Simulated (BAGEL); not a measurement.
# CaH (SMILES [CaH]): UHF/6-31G(d) (density fitting with qzvpp-jkfit, spherical functions)

What is the energy change on altering one bond length of CaH at UHF/6-31G* (density fitting with qzvpp-jkfit, spherical functions)? 

The results are computed with BAGEL 1.2.2.

1 further run of the same task is left out (it didn't finish).

## 1. The structure to begin with

CaH: 2 atoms, total charge 0, spin state doublet. As SMILES, `[CaH]`. The coordinates come from a PBE0-D4/def2-TZVP relaxation.

Bond lengths: Ca1–H2 1.990 Å.

## 2. A single-point energy at UHF/6-31G(d) (density fitting with qzvpp-jkfit, spherical functions)

File input.json:

```json
{ "bagel": [

{
  "title": "molecule",
  "basis": "6-31gs.json",
  "df_basis": "qzvpp-jkfit",
  "angstrom": true,
  "geometry": [
    { "atom": "Ca", "xyz": [    0.000000,    0.000000,    0.020040 ] },
    { "atom": "H", "xyz": [    0.000000,    0.000000,    2.009840 ] }
  ]
},
{
  "title": "uhf",
  "nopen": 1
},
{
  "title": "print",
  "file": "orbitals.molden",
  "orbitals": true
}

]}
```

The basis set 6-31G* is read from a file made from the Basis Set Exchange's data (not shown).

Run with:

```
$ BAGEL_NUM_THREADS=1 BAGEL input.json > input.out
```

Log:

```text
* using 1 threads per process

  ===============================================================
  ===============================================================

  *** Geometry ***

  { "atom" : "Ca", "xyz" : [      0.000000,      0.000000,      0.037870 ] },
  { "atom" : "H", "xyz" : [      0.000000,      0.000000,      3.798047 ] },

  Number of auxiliary basis functions:      178

  Since a DF basis is specified, we compute 2- and 3-index integrals:
    o Being stored without compression. Storage requirement is 0.002 GB

  Number of basis functions:       34
  Number of electrons      :       21

    * METHOD: MOLECULE                             0.03

  *** Open-shell HF ***

  === Nuclear Repulsion ===
     5.3188984890

      * DIIS with orbital gradients will be used.

  === UHF iteration (6-31gs.json) ===
      0       -677.23697773          0.01136359           0.01
      1       -677.25295174          0.00497680           0.01
      2       -677.25624602          0.00242722           0.01
      3       -677.25741348          0.00128410           0.01
      4       -677.25791528          0.00036638           0.01
      5       -677.25804611          0.00015844           0.01
      6       -677.25806505          0.00005901           0.01
      7       -677.25806902          0.00001577           0.01
      8       -677.25806924          0.00000620           0.01
      9       -677.25806929          0.00000269           0.01
     10       -677.25806931          0.00000098           0.01
     11       -677.25806932          0.00000022           0.01
     12       -677.25806932          0.00000007           0.01
     13       -677.25806932          0.00000003           0.01
     14       -677.25806932          0.00000001           0.01
    * SCF iteration converged.

    * S^2 (UHF) is 0.7532

    * Permanent dipole moment:
           (   -0.000000,     0.000000,     0.870557) a.u.

    * METHOD: UHF                                  0.13

    * METHOD: PRINT                                0.00

  ===============================================================
```

Run time: 0.32 s. Hardware: 1 thread of Arm Neoverse V2, shared host.

## 3. The distorted shape at the same level

File input.json:

```json
{ "bagel" : [

{
  "title" : "molecule",
  "basis" : "6-31gs.json",
  "df_basis" : "qzvpp-jkfit",
  "angstrom" : true,
  "geometry" : [
    { "atom" : "Ca", "xyz" : [       0.000000,       0.000000,      -0.974860 ] },
    { "atom" : "H", "xyz" : [       0.000000,       0.000000,       2.009840 ] }
  ]
},

{ "title" : "uhf", "nopen" : 1 },

{ "title" : "print", "file" : "orbitals.molden", "orbitals" : true }

]}
```

The basis set 6-31G* is read from a file made from the Basis Set Exchange's data (not shown).

Run with:

```
$ BAGEL_NUM_THREADS=1 BAGEL input.json > input.out
```

Log:

```text
* using 1 threads per process

  ===============================================================
  ===============================================================

  *** Geometry ***

  { "atom" : "Ca", "xyz" : [      0.000000,      0.000000,     -1.842218 ] },
  { "atom" : "H", "xyz" : [      0.000000,      0.000000,      3.798047 ] },

  Number of auxiliary basis functions:      178

  Since a DF basis is specified, we compute 2- and 3-index integrals:
    o Being stored without compression. Storage requirement is 0.002 GB

  Number of basis functions:       34
  Number of electrons      :       21

    * METHOD: MOLECULE                             0.03

  *** Open-shell HF ***

  === Nuclear Repulsion ===
     3.5459323260

      * DIIS with orbital gradients will be used.

  === UHF iteration (6-31gs.json) ===
      0       -677.19009933          0.01324020           0.01
      1       -677.21298457          0.00361245           0.01
      2       -677.21726851          0.00124589           0.01
      3       -677.21884134          0.00078767           0.01
      4       -677.22007619          0.00054104           0.01
      5       -677.22040647          0.00048962           0.01
      6       -677.22110497          0.00031816           0.01
      7       -677.22139803          0.00017982           0.01
      8       -677.22150513          0.00002803           0.01
      9       -677.22150569          0.00000559           0.01
     10       -677.22150572          0.00000151           0.01
     11       -677.22150572          0.00000100           0.01
     12       -677.22150572          0.00000042           0.01
     13       -677.22150572          0.00000023           0.01
     14       -677.22150572          0.00000014           0.01
     15       -677.22150572          0.00000006           0.01
     16       -677.22150572          0.00000001           0.01
     17       -677.22150572          0.00000001           0.01
    * SCF iteration converged.

    * S^2 (UHF) is 0.9430

    * Permanent dipole moment:
           (    0.000000,    -0.000000,     1.427788) a.u.

    * METHOD: UHF                                  0.14

    * METHOD: PRINT                                0.00

  ===============================================================
```

Wall time 0.34 s (1 thread of Arm Neoverse V2, shared host).

## 4. Results

Level: UHF/6-31G* (density fitting with qzvpp-jkfit, spherical functions).

| quantity | value |
| --- | --- |
| first shape: total energy | -677.25807 Eh |
| first shape: dipole moment | 2.21 D |
| first shape: ⟨S²⟩ | 0.753 |
| distorted shape: total energy | -677.22151 Eh |
| distorted shape: dipole moment | 3.63 D |
| distorted shape: ⟨S²⟩ | 0.943 |
| energy change with the Ca1–H2 bond stretched from 1.990 to 2.985 Å | 0.995 eV |

In words: With the Ca1–H2 bond stretched from 1.990 to 2.985 Å the energy rises by 0.99 eV (96.0 kJ/mol). The first shape isn't relaxed at this level, so the change isn't measured from a minimum. ⟨S²⟩ (distorted shape) is 0.94 where a pure doublet has 0.75: the reference is spin-contaminated.
